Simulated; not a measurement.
**AcAgGe (BaPtSb type): from the first guess to the electronic structure**

What volume does AcAgGe (BaPtSb type) take, and is it a metal or an insulator at this level? The pressure is brought towards zero step by step, and the electronic structure follows. The start comes from a prototype table, not from a measured structure.

Computed with an electronic-structure code (DFT PBEsol, scalar-relativistic, plane waves, PAW, unless a step's input says otherwise).

### Step 1. Starting point

It takes space group P-6m2 (No. 187, hexagonal). Conventional cell: a = 4.472 Å, b = 4.472 Å, c = 4.816 Å, α = 90.00°, β = 90.00°, γ = 120.00°. Ac (site symmetry -6m2) is surrounded by 6 Ag at 3.53 Å and 6 Ge at 3.53 Å. Ag (site symmetry -6m2) has 3 Ge at 2.58 Å as nearest neighbours. Around Ge (site symmetry -6m2) lie 3 Ag at 2.58 Å.

As a file:

```
Ac Ag Ge
1.0
     4.47173    0.00000    0.00000
    -2.23586    3.87263    0.00000
     0.00000    0.00000    4.81586
Ac Ag Ge
1 1 1
Direct
  0.00000 0.00000 0.00000
  0.66667 0.33333 0.50000
  0.33333 0.66667 0.50000
```

### Step 2. At the starting volume (PBEsol, 6×6×4 mesh)

File input.yaml:

```yaml
crystal:
  lattice:
    - [4.4717297268, 0.0, 0.0]
    - [-2.2358648634, 3.8726315423, 0.0]
    - [0.0, 0.0, 4.8158606363]
  atoms:
    - { symbol: Ac, position: [0.0, 0.0, 0.0] }
    - { symbol: Ag, position: [0.6666666667, 0.3333333333, 0.5] }
    - { symbol: Ge, position: [0.3333333333, 0.6666666667, 0.5] }
basis:
  ecutwfc: 600
  ecutrho_ratio: 5
kpoints:
  mp_grid: { grid: [6, 6, 4] }
hamiltonian:
  xc: pbesol
scf:
  occupations: { method: gaussian, width: 0.05 }
output:
  forces: true
  stress: true
  eigenvalues: true
```

Log (excerpt; [...] marks lines left out):

```text
Warning: RAYON_NUM_THREADS=4 ignored (pool sized by the plan → 4); use --threads N
[...]
Pseudopotentials: kind: paw
Pseudopotential: Ac, paw, valence charge 21, recommended cutoff 590 eV (normal), Ac.paw
Pseudopotential: Ag, paw, valence charge 19, recommended cutoff 420 eV (normal), Ag.paw
Pseudopotential: Ge, paw, valence charge 14, recommended cutoff 420 eV (normal), Ge.paw
Functional definition: PBEsol
[...]
Crystal: 3 atoms, lattice volume = 83.398 Å³
Basis set: ecut = 600 eV, 2809 PW (Γ), exchange–correlation on 80×80×90 points (8 copies of the dense FFT grid, shifted against one another)
Bands: 33, of which v1, the nominal top of the filled ones, is band 27 counted from 1 (26 counted from 0)
Symmetry: 12 space group operations
Space group: P-6m2 (ITA 187), of the structure as read, at distance tolerance 4.4e-5 Å
k-points: 21 of 144 (time reversal used)
[...]
SCF iter   1: F=—  HF=-27641.133602 eV  |F-HF|=—  |Δ(HF+E_count)|=         —  Δρ=1.72e-1  dr2=4.15e1  ethr=3.10e-3  ⟨swp⟩=11.3  Hψ=3856  notcnv=0  defer=1
[...]
SCF iter  10: F=-27635.646693 eV  HF=-27635.646693 eV  |F-HF|=3.95e-8  |Δ(HF+E_count)|=   6.79e-8  Δρ=7.89e-6  dr2=6.06e-8  ethr=1.85e-10  ⟨swp⟩=14.1  Hψ=4094  notcnv=0
[...]
SCF converged after 10 iterations
Free energy (F): -27635.646693 eV
[...]
E sigma→0 (E₀):  -27635.644233 eV
Entropy (-TS):   -0.004919 eV (-1.640 meV/atom)
Fermi energy:    12.533876 eV
[...]
--- Forces (eV/Å), atoms counted from 1 ---
  atom   1  Ac    -0.00000000     0.00000000     0.00000000
  atom   2  Ag     0.00000000    -0.00000000     0.00000000
  atom   3  Ge    -0.00000000     0.00000000    -0.00000000
[...]
--- Stress (GPa, compression-positive) ---
       -3.050688      -0.000000       0.000000
       -0.000000      -3.050688       0.000000
        0.000000       0.000000      -7.132666
  P = ⅓ Tr σ = -4.4113 GPa (-44.113 kbar)
--- Band table (eV; the first three rows and the last of 21) ---
[...]
```

It took 4.5 s on 4 threads of an x86-64 CPU, shared host; peak memory 0.6 GiB.

In short: volume 27.799 Å³/atom, pressure -4.41 GPa, metallic.

### Step 3. Shape and atoms relaxed at this volume (PBEsol, 6×6×4 mesh)

Changes to input.yaml since step 2:

```diff
@@ -22 +22,5 @@
   eigenvalues: true
+relax:
+  f_tol: 0.04
+  max_steps: 40
+  cell: { stress_tol: 0.4, fix: [volume] }
```

Log:

```text
Warning: RAYON_NUM_THREADS=4 ignored (pool sized by the plan → 4); use --threads N
Engine: dft, x86_64-unknown-linux-gnu
[... 5 set-up lines as earlier in the session ...]
  exchange = pbesol_x
  correlation = pbesol_c
Crystal: 3 atoms, lattice volume = 83.398 Å³
Basis set: ecut = 600 eV, 2809 PW (Γ), exchange–correlation on 80×80×90 points (8 copies of the dense FFT grid, shifted against one another)
Bands: 33, of which v1, the nominal top of the filled ones, is band 27 counted from 1 (26 counted from 0)
[... 2 set-up lines as earlier in the session ...]
k-points: 21 of 144 (time reversal used)
Non-local potential: Ac, projectors of the file, l = 0: 3, l = 1: 3, l = 2: 3, l = 3: 3
Non-local potential: Ag, projectors of the file, l = 0: 3, l = 1: 2, l = 2: 2, l = 3: 1
Non-local potential: Ge, projectors of the file, l = 0: 2, l = 1: 2, l = 2: 3, l = 3: 1
PAW form: soft (Blöchl's): semilocal exchange-correlation on the pseudo side does not see the compensation charge
PAW frozen core: Ac, regenerated for the run's functional, and the local potential with it (the file was generated under x = pbe(κ = 0.804, μ = 0.2195149727645171), c = pbe(β = 0.06672455060314922))
PAW frozen core: Ag, regenerated for the run's functional, and the local potential with it (the file was generated under x = pbe(κ = 0.804, μ = 0.2195149727645171), c = pbe(β = 0.06672455060314922))
PAW frozen core: Ge, regenerated for the run's functional, and the local potential with it (the file was generated under x = pbe(κ = 0.804, μ = 0.2195149727645171), c = pbe(β = 0.06672455060314922))
PAW one-centre angular grid: Ac, 590 points (default); XC on 64 Gauss nodes
PAW one-centre angular grid: Ag, 590 points (default); XC on 64 Gauss nodes
PAW one-centre angular grid: Ge, 590 points (default); XC on 64 Gauss nodes
Initial density: superposition of atomic densities (chi_scale 0.1, normalization cell, long waves kept (reshape's long-wave potential 0.00 eV rms))
Initial wavefunctions: pseudopotential atomic-orbital guess
Functional: x = pbesol(κ = 0.804, μ = 0.12345679012345678), c = pbesol(β = 0.046)
SCF iter   1: F=—  HF=-27641.133603 eV  |F-HF|=—  |Δ(HF+E_count)|=         —  Δρ=1.72e-1  dr2=4.15e1  ethr=3.10e-3  ⟨swp⟩=11.3  Hψ=3856  notcnv=0  defer=1
preconditioner: auto → Kerker (q_TF=auto, 2.538 Å⁻¹)  [metal: Δε(μ)=0.012 eV  Ē_g=12.584 eV  σ=0.050 eV  W_gap=0.13  n_scr=20 (ndim 8)  ℏωp=23.7 eV  f_vac=0.000  D(μ)=7.44/eV (n_scr^D=84)]
SCF iter   2: F=—  HF=-27637.279453 eV  |F-HF|=—  |Δ(HF+E_count)|=    3.85e0  Δρ=7.22e-2  dr2=8.78e0  ethr=3.10e-3  ⟨swp⟩=3.2  Hψ=1630  notcnv=0  defer=28
SCF iter   3: F=—  HF=-27636.011356 eV  |F-HF|=—  |Δ(HF+E_count)|=    1.27e0  Δρ=2.58e-2  dr2=1.42e0  ethr=3.10e-3  ⟨swp⟩=3.6  Hψ=1190  notcnv=0  defer=29
SCF iter   4: F=—  HF=-27635.718868 eV  |F-HF|=—  |Δ(HF+E_count)|=   2.92e-1  Δρ=9.91e-3  dr2=2.33e-1  ethr=2.62e-3  ⟨swp⟩=4.0  Hψ=1296  notcnv=0  defer=28
SCF iter   5: F=—  HF=-27635.654235 eV  |F-HF|=—  |Δ(HF+E_count)|=   6.46e-2  Δρ=3.51e-3  dr2=2.01e-2  ethr=4.31e-4  ⟨swp⟩=3.7  Hψ=1352  notcnv=0  defer=29
SCF iter   6: F=—  HF=-27635.646618 eV  |F-HF|=—  |Δ(HF+E_count)|=   7.62e-3  Δρ=7.29e-4  dr2=5.04e-4  ethr=3.71e-5  ⟨swp⟩=2.2  Hψ=1250  notcnv=0  defer=28
SCF iter   7: F=—  HF=-27635.646657 eV  |F-HF|=—  |Δ(HF+E_count)|=   3.91e-5  Δρ=2.32e-4  dr2=7.69e-5  ethr=9.33e-7  ⟨swp⟩=2.0  Hψ=1019  notcnv=0  defer=28
SCF iter   8: F=—  HF=-27635.646693 eV  |F-HF|=—  |Δ(HF+E_count)|=   3.67e-5  Δρ=5.61e-5  dr2=5.18e-6  ethr=1.42e-7  ⟨swp⟩=2.2  Hψ=894  notcnv=0  defer=28
SCF iter   9: F=—  HF=-27635.646693 eV  |F-HF|=—  |Δ(HF+E_count)|=   6.66e-7  Δρ=2.11e-5  dr2=6.45e-7  ethr=9.60e-9  ⟨swp⟩=2.0  Hψ=1021  notcnv=0  defer=28
SCF iter  10: F=-27635.646693 eV  HF=-27635.646693 eV  |F-HF|=3.95e-8  |Δ(HF+E_count)|=   6.77e-8  Δρ=7.89e-6  dr2=6.05e-8  ethr=1.85e-10  ⟨swp⟩=14.1  Hψ=4094  notcnv=0
SCF 1 converged in 10 iterations: F = -27635.646693 eV  dr2 = 6.05e-8
relax step   1: F+E_penalty+E_count = -27635.64669265 eV  Δ(F+E_penalty+E_count) = +0.000e0 eV  max|allowed force component| = 1.295e-16 eV/Å  Δτ_max = 0.0000 Å  P = -4.411 GPa  Ω = 83.398 Å³  fix = [volume]  reactions: volume -4.411 GPa  (10 SCF iters, dr2 threshold 1.00e-7 eV, accepted)
[... 14 lines left out ...]
relax step   2: F+E_penalty+E_count = -27635.71191787 eV  Δ(F+E_penalty+E_count) = -6.523e-2 eV  max|allowed force component| = 9.098e-17 eV/Å  Δτ_max = 0.0000 Å  P = -5.005 GPa  Ω = 83.398 Å³  energy of the carried Pulay correction = -9.495e-7 eV  fix = [volume]  reactions: volume -5.005 GPa  (8 SCF iters, dr2 threshold 3.00e-7 eV, accepted)
[... 11 lines left out ...]
relax step   3: F+E_penalty+E_count = -27635.71821527 eV  Δ(F+E_penalty+E_count) = -6.297e-3 eV  max|allowed force component| = 2.298e-16 eV/Å  Δτ_max = 0.0000 Å  P = -5.602 GPa  Ω = 83.398 Å³  energy of the carried Pulay correction = -1.933e-6 eV  fix = [volume]  reactions: volume -5.602 GPa  (7 SCF iters, dr2 threshold 3.00e-7 eV, accepted)
[... 10 lines left out ...]
relax step   4: F+E_penalty+E_count = -27635.72655237 eV  Δ(F+E_penalty+E_count) = -8.337e-3 eV  max|allowed force component| = 1.681e-16 eV/Å  Δτ_max = 0.0000 Å  P = -5.361 GPa  Ω = 83.398 Å³  energy of the carried Pulay correction = -1.471e-6 eV  fix = [volume]  reactions: volume -5.361 GPa  (6 SCF iters, dr2 threshold 3.00e-7 eV, accepted)
[... 9 lines left out ...]
relax step   5: F+E_penalty+E_count = -27635.72657597 eV  Δ(F+E_penalty+E_count) = -2.360e-5 eV  max|allowed force component| = 1.434e-16 eV/Å  Δτ_max = 0.0000 Å  P = -5.361 GPa  Ω = 83.398 Å³  fix = [volume]  reactions: volume -5.361 GPa  stress off target by 2.51e-1 GPa on what of the cell is left free  SCF on the basis re-selected at this cell (its energy is not comparable with the rows above)  (4 SCF iters)
basis re-selected at this cell: Δ(F+E_penalty+E_count) = -2.360e-5 eV, ΔP = +0.000 GPa vs the last step (what re-selecting the basis moved, of the pressure what is left beyond the Pulay correction that the steps carried, after the strain that the cell walked since its last selection, with what the two solves' SCF thresholds leave and, on support functions, any second-order correction that the steps lacked; it is no measure of the basis error at this ecutwfc). The dense FFT grid was sized anew with the basis: this SCF ran on 45×45×45 points, the steps before it on 40×40×45, so part of this shift can come from that change (see relax.cell in the input reference). This SCF's stress stands 2.51e-1 GPa from its target on what of the cell is left free (relax.cell.stress_tol is 4.00e-1 GPa) and its largest allowed force component is 1.43e-16 eV/Å (relax.f_tol is 4.00e-2 eV/Å): within both
SCF converged after 4 iterations
Free energy (F): -27635.726576 eV
Harris-Foulkes:  -27635.726576 eV  (|F-HF|=5.97e-10)
Internal energy: -27635.723351 eV  (E = F + TS)
E sigma→0 (E₀):  -27635.724963 eV
Entropy (-TS):   -0.003225 eV (-1.075 meV/atom)
Fermi energy:    12.367898 eV
--- Per-component energies (eV) ---
  E_band       = -1069.138180
  E_kinetic    = 1031.829782
  E_local      = -8478.727475  (includes V_loc(G=0)·N_el)
  E_nonlocal   = 1133.850418
  E_hartree    = 3462.680001
  E_xc         = -871.445342
  E_vxc        = -521.621400  (∫ρ·V_xc dr)
  E_paw        = -17291.255122  (= ΣΔE_a)
  E_vpaw       = -1159.829724  (= ΣTr[D̂ρ^β])
  E_aug_tail   = 0.000670  (compensation charges beyond the density's cutoff)
  E_ewald      = -6624.134767
  E_core_change = 1.478484  (= ΣΔE_core)
  E_smearing   = -0.003225  (= −TS)
  E_closure    = 0.000000  (closes the sum)
  Σ components = -27635.726576   (vs F -27635.726576, Δ=0.00e0)
--- Forces (eV/Å), atoms counted from 1 ---
  atom   1  Ac     0.00000000     0.00000000     0.00000000
  atom   2  Ag     0.00000000    -0.00000000     0.00000000
  atom   3  Ge    -0.00000000     0.00000000    -0.00000000
  max |Σ_I F_I| component: 6.94e-17 eV/Å
--- Stress (GPa, compression-positive) ---
       -5.236106       0.000000       0.000000
        0.000000      -5.236106      -0.000000
        0.000000      -0.000000      -5.612198
  P = ⅓ Tr σ = -5.3615 GPa (-53.615 kbar)
--- Band table (eV; the first three rows and the last of 21) ---
  k-point 0: bands = ["-79.9063", "-62.2722", "-62.2722", "-62.2642", "-62.2553", "-62.2553", "-43.4098", "-43.3762", "-43.3762", "-23.0707", "-11.3062", "-11.3062", "-11.2890", "-11.2890", "-11.2870", "-2.6685", "-2.6276", "-2.6276", "3.4061", "7.2212", "7.2212", "7.4584", "7.6733", "7.6733", "12.2075", "12.2075", "12.4714", "12.5967", "12.7644", "15.9362", "15.9362", "16.0257", "16.0257"]
[... 3 lines left out ...]
--- Relaxed structure (4 steps of the walk, 4 accepted, 1 SCFs on fresh bases) ---
  F+E_penalty+E_count = -27635.72657597 eV   max|allowed force component| = 1.434e-16 eV/Å   (the final SCF, on the basis selected at the relaxed cell)
  cell:  # Å, volume = 83.3980 Å³
    - [4.6030395013644005, 7.083198019059234e-18, 2.361066006353076e-18]
    - [-2.3015197506822003, 3.986349142804826, -1.1805330031765359e-18]
    - [2.542766565588034e-18, 2.689004482707565e-33, 4.545017925246844]
  atoms:
    - { symbol: Ac, position: [3.9742930240646635e-34, -3.536484604130034e-34, 1.944026241397901e-35] }
    - { symbol: Ag, position: [0.6666666666666666, 0.3333333333333333, 0.49999999999999994] }
    - { symbol: Ge, position: [0.3333333333333333, 0.6666666666666666, 0.49999999999999994] }
```

Wall time 27 s (4 threads of an x86-64 CPU, shared host); peak memory 0.66 GiB.

Step by step:

```tsv
step	energy from step 1 (meV/atom)	largest force component (eV/Å)	pressure (GPa)	volume (Å³/atom)
1	0.0	0.000	-4.41	27.799
2	-21.7	0.000	-5.00	27.799
3	-23.8	0.000	-5.60	27.799
4	-26.6	0.000	-5.36	27.799
5	-26.6	0.000	-5.36	27.799
```

Step 1 is the start. Step 5 repeats the geometry before it on a plane-wave basis chosen anew for the final cell, which leaves the energy as it was.

In short: volume 27.799 Å³/atom, pressure -5.36 GPa, metallic.

### Step 4. Next volume: 26.806 Å³/atom, shape and atoms relaxed (PBEsol, 6×6×4 mesh)

Changes to input.yaml since step 3:

```diff
@@ -2,5 +2,5 @@
   lattice:
-    - [4.4717297268, 0.0, 0.0]
-    - [-2.2358648634, 3.8726315423, 0.0]
-    - [0.0, 0.0, 4.8158606363]
+    - [4.5475304411, 0.0, 0.0]
+    - [-2.2737652205, 3.9382768864, 0.0]
+    - [0.0, 0.0, 4.4902085598]
   atoms:
```

Log:

```text
Warning: RAYON_NUM_THREADS=4 ignored (pool sized by the plan → 4); use --threads N
[... 8 set-up lines as earlier in the session ...]
Crystal: 3 atoms, lattice volume = 80.417 Å³
Basis set: ecut = 600 eV, 2663 PW (Γ), exchange–correlation on 90×90×90 points (8 copies of the dense FFT grid, shifted against one another)
Bands: 33, of which v1, the nominal top of the filled ones, is band 27 counted from 1 (26 counted from 0)
[... 1 set-up line as earlier in the session ...]
Space group: P-6m2 (ITA 187), of the structure as read, at distance tolerance 4.3e-5 Å
k-points: 21 of 144 (time reversal used)
[... 13 set-up lines as earlier in the session ...]
SCF iter   1: F=—  HF=-27641.154076 eV  |F-HF|=—  |Δ(HF+E_count)|=         —  Δρ=1.70e-1  dr2=3.77e1  ethr=3.10e-3  ⟨swp⟩=11.1  Hψ=3795  notcnv=0
preconditioner: auto → Kerker (q_TF=auto, 2.553 Å⁻¹)  [metal: Δε(μ)=0.061 eV  Ē_g=12.758 eV  σ=0.050 eV  W_gap=0.48  n_scr=20 (ndim 8)  ℏωp=24.1 eV  f_vac=0.000  D(μ)=2.42/eV (n_scr^D=20)]
SCF iter   2: F=—  HF=-27637.313111 eV  |F-HF|=—  |Δ(HF+E_count)|=    3.84e0  Δρ=6.96e-2  dr2=7.73e0  ethr=3.10e-3  ⟨swp⟩=3.4  Hψ=1628  notcnv=0  defer=30
preconditioner: auto → Resta (q_TF=auto, 2.553 Å⁻¹)  ε∞=4.1  [insulator: Δε(μ)=0.098 eV  Ē_g=13.776 eV  σ=0.050 eV  W_gap=0.83  n_scr=20 (ndim 8)  ℏωp=24.1 eV  f_vac=0.000  D(μ)=1.22/eV (n_scr^D=8)  ε∞_Penn≈4.1]
SCF iter   3: F=—  HF=-27636.056118 eV  |F-HF|=—  |Δ(HF+E_count)|=    1.26e0  Δρ=2.25e-2  dr2=9.34e-1  ethr=3.10e-3  ⟨swp⟩=4.0  Hψ=1213  notcnv=0  defer=29
SCF iter   4: F=—  HF=-27635.837394 eV  |F-HF|=—  |Δ(HF+E_count)|=   2.19e-1  Δρ=7.12e-3  dr2=8.65e-2  ethr=1.73e-3  ⟨swp⟩=3.1  Hψ=1556  notcnv=0  defer=29
SCF iter   5: F=—  HF=-27635.810264 eV  |F-HF|=—  |Δ(HF+E_count)|=   2.71e-2  Δρ=1.60e-3  dr2=2.82e-3  ethr=1.60e-4  ⟨swp⟩=3.0  Hψ=1190  notcnv=0  defer=29
SCF iter   6: F=—  HF=-27635.808868 eV  |F-HF|=—  |Δ(HF+E_count)|=   1.40e-3  Δρ=7.42e-4  dr2=6.54e-4  ethr=5.23e-6  ⟨swp⟩=2.1  Hψ=1153  notcnv=0  defer=28
SCF iter   7: F=—  HF=-27635.808778 eV  |F-HF|=—  |Δ(HF+E_count)|=   9.03e-5  Δρ=9.75e-5  dr2=7.08e-6  ethr=1.21e-6  ⟨swp⟩=2.0  Hψ=1018  notcnv=0  defer=28
SCF iter   8: F=—  HF=-27635.808789 eV  |F-HF|=—  |Δ(HF+E_count)|=   1.16e-5  Δρ=1.61e-5  dr2=2.12e-7  ethr=1.31e-8  ⟨swp⟩=2.0  Hψ=1036  notcnv=0  defer=28
SCF iter   9: F=-27635.808789 eV  HF=-27635.808789 eV  |F-HF|=1.50e-9  |Δ(HF+E_count)|=   8.26e-8  Δρ=3.75e-6  dr2=1.11e-8  ethr=1.85e-10  ⟨swp⟩=14.1  Hψ=4021  notcnv=0
SCF 1 converged in 9 iterations: F = -27635.808789 eV  dr2 = 1.11e-8
relax step   1: F+E_penalty+E_count = -27635.80878926 eV  Δ(F+E_penalty+E_count) = +0.000e0 eV  max|allowed force component| = 2.190e-16 eV/Å  Δτ_max = 0.0000 Å  P = -3.404 GPa  Ω = 80.417 Å³  fix = [volume]  reactions: volume -3.404 GPa  (9 SCF iters, dr2 threshold 1.00e-7 eV, accepted)
[... 11 lines left out ...]
relax step   2: F+E_penalty+E_count = -27635.80994471 eV  Δ(F+E_penalty+E_count) = -1.155e-3 eV  max|allowed force component| = 2.375e-16 eV/Å  Δτ_max = 0.0000 Å  P = -3.555 GPa  Ω = 80.417 Å³  energy of the carried Pulay correction = -4.114e-7 eV  fix = [volume]  reactions: volume -3.555 GPa  (5 SCF iters, dr2 threshold 3.00e-7 eV, accepted)
[... 10 lines left out ...]
relax step   3: F+E_penalty+E_count = -27635.80994567 eV  Δ(F+E_penalty+E_count) = -9.598e-7 eV  max|allowed force component| = 1.820e-16 eV/Å  Δτ_max = 0.0000 Å  P = -3.555 GPa  Ω = 80.417 Å³  fix = [volume]  reactions: volume -3.555 GPa  stress off target by 3.19e-1 GPa on what of the cell is left free  SCF on the basis re-selected at this cell (its energy is not comparable with the rows above)  (5 SCF iters)
basis re-selected at this cell: Δ(F+E_penalty+E_count) = -9.598e-7 eV, ΔP = -0.000 GPa vs the last step (what re-selecting the basis moved, of the pressure what is left beyond the Pulay correction that the steps carried, after the strain that the cell walked since its last selection, with what the two solves' SCF thresholds leave and, on support functions, any second-order correction that the steps lacked; it is no measure of the basis error at this ecutwfc). The dense FFT grid was sized anew with the basis: this SCF ran on 45×45×40 points, the steps before it on 45×45×45, so part of this shift can come from that change (see relax.cell in the input reference). This SCF's stress stands 3.19e-1 GPa from its target on what of the cell is left free (relax.cell.stress_tol is 4.00e-1 GPa) and its largest allowed force component is 1.82e-16 eV/Å (relax.f_tol is 4.00e-2 eV/Å): within both
SCF converged after 5 iterations
Free energy (F): -27635.809946 eV
Harris-Foulkes:  -27635.809946 eV  (|F-HF|=1.75e-10)
Internal energy: -27635.806352 eV  (E = F + TS)
E sigma→0 (E₀):  -27635.808149 eV
Entropy (-TS):   -0.003594 eV (-1.198 meV/atom)
Fermi energy:    12.926854 eV
--- Per-component energies (eV) ---
  E_band       = -1038.688396
  E_kinetic    = 1033.579153
  E_local      = -8336.535817  (includes V_loc(G=0)·N_el)
  E_nonlocal   = 1134.026962
  E_hartree    = 3406.469964
  E_xc         = -872.345083
  E_vxc        = -522.820318  (∫ρ·V_xc dr)
  E_paw        = -17291.281879  (= ΣΔE_a)
  E_vpaw       = -1159.880010  (= ΣTr[D̂ρ^β])
  E_aug_tail   = 0.000641  (compensation charges beyond the density's cutoff)
  E_ewald      = -6711.198778
  E_core_change = 1.478484  (= ΣΔE_core)
  E_smearing   = -0.003594  (= −TS)
  E_closure    = -0.000000  (closes the sum)
  Σ components = -27635.809946   (vs F -27635.809946, Δ=0.00e0)
--- Forces (eV/Å), atoms counted from 1 ---
  atom   1  Ac    -0.00000000     0.00000000    -0.00000000
  atom   2  Ag     0.00000000    -0.00000000     0.00000000
  atom   3  Ge    -0.00000000     0.00000000    -0.00000000
  max |Σ_I F_I| component: 3.44e-17 eV/Å
--- Stress (GPa, compression-positive) ---
       -3.714188       0.000000       0.000000
        0.000000      -3.714188       0.000000
        0.000000       0.000000      -3.236281
  P = ⅓ Tr σ = -3.5549 GPa (-35.549 kbar)
--- Band table (eV; the first three rows and the last of 21) ---
  k-point 0: bands = ["-79.4508", "-61.5503", "-61.5503", "-61.5424", "-61.5335", "-61.5335", "-42.9530", "-42.9216", "-42.9216", "-22.3733", "-10.7387", "-10.7387", "-10.7174", "-10.7174", "-10.7142", "-1.9912", "-1.9538", "-1.9538", "3.8290", "7.6526", "7.6526", "7.8870", "8.1187", "8.1187", "12.6848", "12.6848", "13.1050", "13.1222", "13.4433", "16.6240", "16.6240", "16.6440", "16.6440"]
[... 3 lines left out ...]
--- Relaxed structure (2 steps of the walk, 2 accepted, 1 SCFs on fresh bases) ---
  F+E_penalty+E_count = -27635.80994567 eV   max|allowed force component| = 1.820e-16 eV/Å   (the final SCF, on the basis selected at the relaxed cell)
  cell:  # Å, volume = 80.4171 Å³
    - [4.569351508550988, -2.9006125559284233e-11, -4.018457094933562e-19]
    - [-2.284675754250374, 3.9571744852404063, 2.009228547444695e-19]
    - [-3.967804213459744e-19, 6.678356819777603e-34, 4.4474247258130974]
  atoms:
    - { symbol: Ac, position: [3.349880266090556e-35, 4.3469206907289184e-35, -1.4297256788394554e-35] }
    - { symbol: Ag, position: [0.6666666666666667, 0.33333333333333337, 0.5000000000000001] }
    - { symbol: Ge, position: [0.3333333333333334, 0.6666666666666667, 0.5000000000000001] }
```

It took 11 s on 4 threads of an x86-64 CPU, shared host; peak memory 0.65 GiB.

The steps of the relaxation:

```tsv
step	energy from step 1 (meV/atom)	largest force component (eV/Å)	pressure (GPa)	volume (Å³/atom)
1	0.0	0.000	-3.40	26.806
2	-0.4	0.000	-3.55	26.806
3	-0.4	0.000	-3.55	26.806
```

Step 1 is the start. Step 3 repeats the geometry before it on a plane-wave basis chosen anew for the final cell, which leaves the energy as it was. The run keeps the 12 symmetry operations that it found, so it can't reach a distortion that breaks them.

Result: volume 26.806 Å³/atom, pressure -3.55 GPa, no gap.

[end of part 1 of 2]

Hardware used for the timed run behind this: 4 threads of Arm Neoverse V2. The machine was shared with other jobs. The program was a development build.
